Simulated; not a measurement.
# ZrPt3: the cost of one run

Method: DFT PBEsol, scalar-relativistic, plane waves, PAW.

### 1 Starting point

The structure is cubic, space group Pm-3m (No. 221). The conventional cell has a = 3.997 Å, b = 3.997 Å, c = 3.997 Å, α = 90.00°, β = 90.00°, γ = 90.00°. Around Zr (site symmetry m-3m) lie 12 Os at 2.83 Å. Os (site symmetry 4/mmm) is surrounded by 4 Zr at 2.83 Å and 8 Os at 2.83 Å.

Structure file:

```xyz
4
Lattice="3.9966 0.0000 0.0000 0.0000 3.9966 0.0000 0.0000 0.0000 3.9966" Properties=species:S:1:pos:R:3 pbc="T T T"
Zr    0.0000    0.0000    0.0000
Os    1.9983    1.9983    0.0000
Os    1.9983    0.0000    1.9983
Os    0.0000    1.9983    1.9983
```

The structure comes from the Materials Project (structure only).

### 2 One element swapped, cell strained: Os → Pt, first probe

Against the listed cell: Pt takes all sites of Os, and lengths are scaled by 0.976 as a first guess of the size; strain xx, yy, zz, yz, xz, xy = -2.3, -2.3, -2.3, +0.0, +0.0, +0.0 %.

File input.yaml:

```yaml
crystal:
  lattice:
    - [3.8108636927, 0.0, 0.0]
    - [0.0, 3.8108636927, 0.0]
    - [0.0, 0.0, 3.8108636927]
  atoms:
    - { symbol: Zr, position: [0.0, 0.0, 0.0] }
    - { symbol: Pt, position: [0.5, 0.5, 0.0] }
    - { symbol: Pt, position: [0.5, 0.0, 0.5] }
    - { symbol: Pt, position: [0.0, 0.5, 0.5] }
basis:
  ecutwfc: 420
kpoints:
  mp_grid: { grid: [6, 6, 6] }
hamiltonian:
  xc: pbesol
scf:
  occupations: { method: gaussian, width: 0.1 }
output:
  forces: true
  stress: true
  eigenvalues: true
```

On the command line:

```console
$ dft run input.yaml --threads 1 --pin off --max-ram 1331MiB --backend cpu --events-out ev --progress --plain --runs-dir out
```

**Question.** How long does this run take on 1 thread of an x86-64 CPU, shared host, and how much memory does it need?

About 1.2 s, with a peak of 0.52 GiB.
